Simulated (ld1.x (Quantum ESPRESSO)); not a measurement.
# A PAW potential for Nd, from input to tests

Task: generate the file, and judge it by its errors in other configurations, its logarithmic derivatives, its ghosts and its cutoff.

Program: ld1.x (Quantum ESPRESSO) 7.5. Reference atom: PBE, scalar-relativistic, spherical and spin-unpolarised. All values are calculated.

**1. The design**

Typed settings, in words:

| Property | Result |
| --- | --- |
| element | neodymium (Nd, Z = 60) |
| type | PAW |
| frozen core | [Kr] |
| valence charge | 24 |
| reference configuration | 4d10 4f4 5s2 5p6 5d0 6s2 6p0 |
| partial waves | 5s (bound): rcut 1.90, rcutus 1.95 bohr; 6s (bound): rcut 1.90, rcutus 1.95 bohr; 5p (bound): rcut 2.65, rcutus 3.05 bohr; 6p (bound, empty): rcut 2.65, rcutus 3.05 bohr; 4d (bound): rcut 1.10, rcutus 1.25 bohr; 5d (bound, empty): rcut 1.10, rcutus 1.25 bohr; 4f (bound): rcut 0.85, rcutus 1.10 bohr; 4f channel at 1.8 Ry: rcut 0.85, rcutus 1.10 bohr |
| local potential | all-electron potential smoothed inside 1.25 bohr (lloc = -1) |
| core correction | not asked for |
| augmentation charge | PSQ, inside the norm-conserving radii |

An earlier all-electron run gives the scale for the radii.

All-electron outer shells of the reference configuration (PBE, scalar-relativistic, ld1.x):

```tsv
shell	level (eV)	outermost node (bohr)	outermost maximum (bohr)
4s	-302.88	0.31	0.57
4p	-225.97	0.32	0.59
4d	-116.67	0.29	0.62
5s	-40.46	0.72	1.32
5p	-22.09	0.77	1.50
6s	-3.50	1.77	3.78
5d	-1.92	0.88	2.24
4f	-1.75	–	0.67
6p	-1.23	2.14	5.04
```

**2. The generation run**

File Nd.in:

```
 &input
   title='Nd', zed=60., rel=1, dft='PBE', iswitch=3,
   config='[Xe] 4f4 5d0 6s2 6p0',
   nld=4, rlderiv=3.30, eminld=-11.0, emaxld=5.0, deld=0.04
 /
 &inputp
   pseudotype=3, lpaw=.true., tm=.true., lloc=-1, rcloc=1.25,
   nlcc=.false.,
   which_augfun='PSQ', rmatch_augfun_nc=.true.,
   file_pseudopw='Nd.UPF', file_wfcaegen='ae.wfc', file_wfcncgen='nc.wfc', file_beta='beta', file_chi='chi', file_wfcusgen='us.wfc'
 /
8
5S  1  0   2.00   0.00  1.90  1.95  0.0
6S  2  0   2.00   0.00  1.90  1.95  0.0
5P  2  1   6.00   0.00  2.65  3.05  0.0
6P  3  1   0.00   0.00  2.65  3.05  0.0
4D  3  2  10.00   0.00  1.10  1.25  0.0
5D  4  2   0.00   0.00  1.10  1.25  0.0
4F  4  3   4.00   0.00  0.85  1.10  0.0
4F  4  3   0.00   1.80  0.85  1.10  0.0
 &test
   configts(1)='4d10 4f4 5s2 5p6 5d0 6s2 6p0'
 /
```

Launch:

```
$ ld1.x < Nd.in > Nd.out
```

Output in Nd.out (without the banner and most projector matrices):

```text
     Program LD1 v.7.5
     --------------------------- All-electron run ----------------------------

     Nd
     scalar relativistic calculation

     atomic number is 60.00
     dft =PBE   lsd =0 sic =0 latt =0  beta=0.20 tr2=1.0E-14
     Exchange-correlation= PBE
                           (   1   4   3   4   0   0   0)
     mesh =1257 r(mesh) = 100.04854 a.u. xmin = -7.00 dx = 0.01250
     1 Ry =  13.60569312 eV, c = 137.03599908

     n l     nl                  e(Ry)          e(Ha)          e(eV)
     1 0     1S 1( 2.00)     -3190.1189     -1595.0594    -43403.7785
     2 0     2S 1( 2.00)      -515.9784      -257.9892     -7020.2431
     2 1     2P 1( 6.00)      -461.2298      -230.6149     -6275.3515
     3 0     3S 1( 2.00)      -111.9436       -55.9718     -1523.0700
     3 1     3P 1( 6.00)       -94.6801       -47.3401     -1288.1884
     4 0     4S 1( 2.00)       -22.2614       -11.1307      -302.8824
     4 1     4P 1( 6.00)       -16.6084        -8.3042      -225.9694
     3 2     3D 1(10.00)       -70.7413       -35.3706      -962.4844
     5 0     5S 1( 2.00)        -2.9740        -1.4870       -40.4628
     5 1     5P 1( 6.00)        -1.6235        -0.8117       -22.0885
     4 2     4D 1(10.00)        -8.5754        -4.2877      -116.6739
     4 3     4F 1( 4.00)        -0.1287        -0.0644        -1.7511
     5 2     5D 1( 0.00)        -0.1409        -0.0705        -1.9173
     6 0     6S 1( 2.00)        -0.2574        -0.1287        -3.5017
     6 1     6P 1( 0.00)        -0.0905        -0.0453        -1.2318

     final scf error:  2.0E-15 reached in  33 iterations

     Etot =  -19247.976099 Ry,   -9623.988049 Ha, -261882.056035 eV

     Ekin =   20487.125564 Ry,   10243.562782 Ha,  278741.543393 eV
     Encl =  -46749.361189 Ry,  -23374.680594 Ha, -636057.462031 eV
     Eh   =    7458.516287 Ry,    3729.258143 Ha,  101478.283748 eV
     Exc  =    -444.256760 Ry,    -222.128380 Ha,   -6044.421145 eV

     normalization and overlap integrals

     s(1S/1S) =  1.000000  <r> =   0.0236  <r2> =    0.0008  r(max) =   0.0151
     s(2S/2S) =  1.000000  <r> =   0.1010  <r2> =    0.0120  r(max) =   0.0857
     s(2P/2P) =  1.000000  <r> =   0.0888  <r2> =    0.0096  r(max) =   0.0693
     s(3S/3S) =  1.000000  <r> =   0.2663  <r2> =    0.0810  r(max) =   0.2449
     s(3P/3P) =  1.000000  <r> =   0.2645  <r2> =    0.0811  r(max) =   0.2389
     s(4S/4S) =  1.000000  <r> =   0.6073  <r2> =    0.4161  r(max) =   0.5659
     s(4P/4P) =  1.000000  <r> =   0.6431  <r2> =    0.4703  r(max) =   0.5875
     s(3D/3D) =  1.000000  <r> =   0.2417  <r2> =    0.0688  r(max) =   0.1956
     s(5S/5S) =  1.000000  <r> =   1.4729  <r2> =    2.4409  r(max) =   1.3240
     s(5P/5P) =  1.000000  <r> =   1.7289  <r2> =    3.3995  r(max) =   1.5003
     s(4D/4D) =  1.000000  <r> =   0.7070  <r2> =    0.5802  r(max) =   0.6176
     s(4F/4F) =  1.000001  <r> =   1.1296  <r2> =    1.8440  r(max) =   0.6657
     s(5D/5D) =  1.000000  <r> =   3.3226  <r2> =   13.7749  r(max) =   2.2382
     s(6S/6S) =  1.000000  <r> =   4.4360  <r2> =   22.3352  r(max) =   3.7835
     s(6P/6P) =  1.000000  <r> =   6.1391  <r2> =   43.2793  r(max) =   5.0438

     ------------------------ End of All-electron run ------------------------

     --------------------- Generating PAW atomic setup --------------------

      Generating local potential from pseudized AE potential:
      Matching radius rcloc =   1.2500

      Local pseudo, rcloc= 1.259 Estimated cut-off energy=    15.55 Ry

      Computing core charge for PAW:

       r > 0.42 : true rho core
       r < 0.42 : rho core = a sin(br)/r    a=  76.67  b=   5.58

      Integrated core pseudo-charge :  13.92
      Wfc-us  5S rcutus= 1.926  Estimated cut-off energy=    14.02 Ry
      Wfc-us  6S rcutus= 1.926  Estimated cut-off energy=    24.82 Ry
      Wfc-us  5P rcutus= 3.021  Estimated cut-off energy=     9.52 Ry
      Wfc-us  6P rcutus= 3.021  Estimated cut-off energy=    17.80 Ry
      Wfc-us  4D rcutus= 1.259  Estimated cut-off energy=    77.87 Ry
      Wfc-us  5D rcutus= 1.259  Estimated cut-off energy=    62.57 Ry
      Wfc-us  4F rcutus= 1.111  Estimated cut-off energy=   126.25 Ry
      Wfc-us  4F rcutus= 1.111  Estimated cut-off energy=   140.63 Ry

     Required augmentation: PSQ   radius:    3.050000

     Q pseudized with Bessel functions
     Expected ecutrho=     777.2992 due to l1=  3   l2=  3

     Estimated PAW energy = -908.118712 Ryd

     The PAW screened D coefficients
    16.30439     4.91691     0.00000     0.00000     0.00000     0.00000
     0.00000     0.00000
     4.91691     1.50318     0.00000     0.00000     0.00000     0.00000
     0.00000     0.00000
     0.00000     0.00000     0.48519     1.46471     0.00000     0.00000
     0.00000     0.00000
     0.00000     0.00000     1.46471     1.26695     0.00000     0.00000
     0.00000     0.00000
     0.00000     0.00000     0.00000     0.00000    -7.77630    -0.85553
     0.00000     0.00000
     0.00000     0.00000     0.00000     0.00000    -0.85553     0.05199
     0.00000     0.00000
     0.00000     0.00000     0.00000     0.00000     0.00000     0.00000
    -3.11835    -1.93061
     0.00000     0.00000     0.00000     0.00000     0.00000     0.00000
    -1.93061    -1.15842

     The PAW descreened D coefficients (US)
     1.54074    -0.04025     0.00000     0.00000     0.00000     0.00000
     0.00000     0.00000
    -0.04025     0.14307     0.00000     0.00000     0.00000     0.00000
     0.00000     0.00000
     0.00000     0.00000     4.21516    -0.07439     0.00000     0.00000
     0.00000     0.00000
     0.00000     0.00000    -0.07439    -2.61417     0.00000     0.00000
     0.00000     0.00000
     0.00000     0.00000     0.00000     0.00000     7.82356     2.68587
     0.00000     0.00000
     0.00000     0.00000     0.00000     0.00000     2.68587     0.79571
     0.00000     0.00000
     0.00000     0.00000     0.00000     0.00000     0.00000     0.00000
     4.08831     3.44805
     0.00000     0.00000     0.00000     0.00000     0.00000     0.00000
     3.44805     2.84855

     ------------------- End of pseudopotential generation -------------------

     [... the all-electron block is printed once more ...]


     Computing logarithmic derivative in   3.31821
     Computing logarithmic derivative in   3.31821
     Computing the partial wave expansion
     R is outside the sphere for l=    0 j= 0.00
     R is outside the sphere for l=    0 j= 0.00
     R is outside the sphere for l=    1 j= 0.00
     R is outside the sphere for l=    1 j= 0.00
     R is outside the sphere for l=    2 j= 0.00
     R is outside the sphere for l=    2 j= 0.00
     R is outside the sphere for l=    3 j= 0.00
     R is outside the sphere for l=    3 j= 0.00

     ---------------------- Testing the pseudopotential ----------------------

     Nd
     scalar relativistic calculation

     atomic number is 60.00   valence charge is 24.00
     dft = SLA  PW   PBX  PBC   lsd =0 sic =0 latt =0  beta=0.20 tr2=1.0E-14
     mesh =1257 r(mesh) = 100.04854 xmin = -7.00 dx = 0.01250

     n l     nl             e AE (Ry)        e PS (Ry)    De AE-PS (Ry)
     3 2     4D   1(10.00)       -8.57537       -8.57549        0.00012
     4 3     4F   1( 4.00)       -0.12871       -0.12879        0.00008
     1 0     5S   1( 2.00)       -2.97396       -2.97404        0.00008
     2 1     5P   1( 6.00)       -1.62347       -1.62355        0.00007
     4 2     5D   1( 0.00)       -0.14092       -0.14094        0.00002
     2 0     6S   1( 2.00)       -0.25737       -0.25740        0.00003
     3 1     6P   1( 0.00)       -0.09054       -0.09057        0.00003

     eps = 9.0E-15  iter = 12

     Etot =  -19247.976099 Ry,   -9623.988049 Ha, -261882.056035 eV
     Etotps =  -908.118641 Ry,    -454.059321 Ha,  -12355.583549 eV

     Ekin =     784.670745 Ry,     392.335372 Ha,   10675.989353 eV
     Encl =   -1678.129348 Ry,    -839.064674 Ha,  -22832.112930 eV
     Ehrt =     429.596570 Ry,     214.798285 Ha,    5844.959103 eV
     Ecxc =    -444.256608 Ry,    -222.128304 Ha,   -6044.419075 eV

     ---------------------- End of pseudopotential test ----------------------
```

It took 3.4 s on 1 thread of Neoverse-V1, shared host. This counts the later configuration tests of the new file too.

Partial waves on a coarse radial grid (AE all-electron, PS pseudo):

| r (bohr) | 5d AE | 5d PS |
| --- | --- | --- |
| 0.152 | 0.1512 | -0.0019 |
| 0.305 | -0.0358 | -0.0121 |
| 0.458 | -0.2151 | -0.0275 |
| 0.610 | -0.2177 | -0.0307 |
| 0.762 | -0.1109 | -0.0008 |
| 0.915 | 0.0326 | 0.0723 |
| 1.068 | 0.1719 | 0.1784 |
| 1.220 | 0.2903 | 0.2903 |
| 1.372 | 0.3844 | 0.3844 |
| 1.525 | 0.4554 | 0.4554 |
| 1.678 | 0.5055 | 0.5055 |
| 1.830 | 0.5382 | 0.5382 |
| 1.982 | 0.5575 | 0.5575 |
| 2.135 | 0.5663 | 0.5663 |
| 2.288 | 0.5672 | 0.5672 |
| 2.440 | 0.5624 | 0.5624 |
| 2.592 | 0.5535 | 0.5535 |
| 2.745 | 0.5416 | 0.5416 |
| 2.898 | 0.5277 | 0.5277 |
| 3.050 | 0.5127 | 0.5127 |
| 3.202 | 0.4970 | 0.4970 |
| 3.355 | 0.4809 | 0.4809 |
| 3.508 | 0.4646 | 0.4646 |
| 3.660 | 0.4484 | 0.4484 |
| 3.812 | 0.4323 | 0.4323 |
| 3.965 | 0.4161 | 0.4161 |

(Continued in part 2 of 2.)
